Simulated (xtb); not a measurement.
# AlNH2Cl2 (SMILES [NH2][Al]([Cl])[Cl]) at GFN2-xTB

We compute a geometry optimisation of AlNH2Cl2. 

Program for the calculation: xtb 6.7.1.

5 further runs of the same task are left out: 5 set aside as unsound or not needed.

## (1) The structure to begin with

AlNH2Cl2 has 6 atoms, charge 0, and is taken as a singlet. SMILES: `[NH2][Al]([Cl])[Cl]`. All atoms were displaced at random from a relaxed shape. The run starts from this shape.

Bond lengths: Al1–Cl2 2.026 Å, Al1–Cl3 2.153 Å, Al1–N4 1.623 Å, N4–H5 1.123 Å, N4–H6 0.994 Å. Angles: Cl2–Al1–Cl3 121.7°, Cl2–Al1–N4 117.2°, Cl3–Al1–N4 120.6°, Al1–N4–H5 128.5°, Al1–N4–H6 131.5°, H5–N4–H6 100.0°.

## (2) A geometry optimisation at GFN2-xTB

coord reads:

```
$coord
      0.689485473831      1.120324132984     -0.083147949484  al
      4.463287441970      1.140752072392      0.558810912313  cl
     -1.433980875150      4.568734159724     -0.467707215845  cl
     -0.741131688817     -1.590714759926      0.042764502200  n
     -2.796095465780     -2.015355117391     -0.272290637297  h
     -0.109169478220     -3.312614307424      0.447373762744  h
$end
```

Run with:

```bash
$ xtb coord --opt tight --gfn 2 -P 1 > out.txt
```

Log:

```text
* xtb version 6.7.1
[...]
          :  # basis functions                  36          :
[...]
          :  # electrons                        24          :
[...]
          :  Hamiltonian                  GFN2-xTB          :
[...]
          :  net charge                          0          :
          :  unpaired electrons                  0          :
[...]
   *** convergence criteria satisfied after 16 iterations ***
[...]
   *** GEOMETRY OPTIMIZATION CONVERGED AFTER 12 ITERATIONS ***
[...]
   *** convergence criteria satisfied after 3 iterations ***
[...]
         ::                     SUMMARY                     ::
         :::::::::::::::::::::::::::::::::::::::::::::::::::::
         :: total energy             -14.270536938061 Eh    ::
         :: gradient norm              0.000147635260 Eh/a0 ::
         :: HOMO-LUMO gap              4.099523434351 eV    ::
         ::.................................................::
         :: SCC energy               -14.348570405967 Eh    ::
         :: -> isotropic ES            0.052500090685 Eh    ::
         :: -> anisotropic ES          0.002286560480 Eh    ::
         :: -> anisotropic XC         -0.000990583248 Eh    ::
         :: -> dispersion             -0.003676695607 Eh    ::
         :: repulsion energy           0.078033467907 Eh    ::
         :: add. restraining           0.000000000000 Eh    ::
         :: total charge              -0.000000000000 e     ::
         :::::::::::::::::::::::::::::::::::::::::::::::::::::
[...]
        12        2.0000           -0.3997275             -10.8771 (HOMO)
        13                         -0.2490728              -6.7776 (LUMO)
[...]
     #   Z          covCN         q      C6AA      α(0)
     1  13 al       2.324     0.330   107.624    22.123
     2  17 cl       0.769    -0.149   103.623    15.572
     3  17 cl       0.769    -0.149   103.625    15.572
     4   7 n        2.504    -0.394    30.242     8.167
     5   1 h        0.861     0.180     1.213     1.725
     6   1 h        0.861     0.180     1.213     1.725
[...]
     #   Z sym  total        # sym  WBO       # sym  WBO       # sym  WBO
 ---------------------------------------------------------------------------
     1  13 al   4.026 --     2 cl   1.322     3 cl   1.322     4 n    1.312
     2  17 cl   1.458 --     1 al   1.322
     3  17 cl   1.458 --     1 al   1.322
     4   7 n    3.275 --     1 al   1.312     6 h    0.925     5 h    0.925
     5   1 h    0.968 --     4 n    0.925
     6   1 h    0.968 --     4 n    0.925
 ---------------------------------------------------------------------------
[...]
molecular dipole:
                 x           y           z       tot (Debye)
 q only:       -0.404      -0.740       0.006
   full:       -0.393      -0.719       0.006       2.082
molecular quadrupole (traceless):
[...]
          | TOTAL ENERGY              -14.270536938061 Eh   |
          | GRADIENT NORM               0.000147635260 Eh/α |
          | HOMO-LUMO GAP               4.099523434351 eV   |
           -------------------------------------------------
[...]
```

Standard error:

```text
normal termination of xtb
```

It took 0.11 s on 1 thread of Intel Xeon at 2.70GHz, shared host.

The path in brief:

| step | energy from the first frame kept (eV) |
| --- | --- |
| 0 | 0.0000 |
| 1 | -0.5794 |
| 2 | -0.6824 |
| 3 | -0.6956 |
| 4 | -0.6903 |
| 5 | -0.7023 |
| 6 | -0.7025 |
| 7 | -0.7027 |
| 8 | -0.7028 |
| 9 | -0.7028 |
| 10 | -0.7029 |
| 11 | -0.7029 |

After the run. Bond lengths: Al1–Cl2 2.027 Å, Al1–Cl3 2.027 Å, Al1–N4 1.775 Å, N4–H5 1.010 Å, N4–H6 1.009 Å. Angles: Cl2–Al1–Cl3 121.5°, Cl2–Al1–N4 119.3°, Cl3–Al1–N4 119.3°, Al1–N4–H5 125.4°, Al1–N4–H6 125.4°, H5–N4–H6 109.2°.

## (3) Outcome

At GFN2-xTB:

| quantity | value |
| --- | --- |
| total energy at the end | -14.27054 Eh |
| dipole moment | 2.08 D |
| HOMO energy | -10.88 eV |
| LUMO energy | -6.78 eV |
| HOMO–LUMO gap | 4.10 eV |
| dispersion energy | -9.65 kJ/mol |
| mean polarisability (D4 model) | 64.9 bohr³ |

What this shows: At the final geometry: Bond lengths: Al1–Cl2 2.027 Å, Al1–Cl3 2.027 Å, Al1–N4 1.775 Å, N4–H5 1.010 Å, N4–H6 1.009 Å. Angles: Cl2–Al1–Cl3 121.5°, Cl2–Al1–N4 119.3°, Cl3–Al1–N4 119.3°, Al1–N4–H5 125.4°, Al1–N4–H6 125.4°, H5–N4–H6 109.2°. The optimisation took 12 steps and changed the energy by -0.703 eV. Mulliken charges run from -0.39 on N4 to +0.33 on Al1.
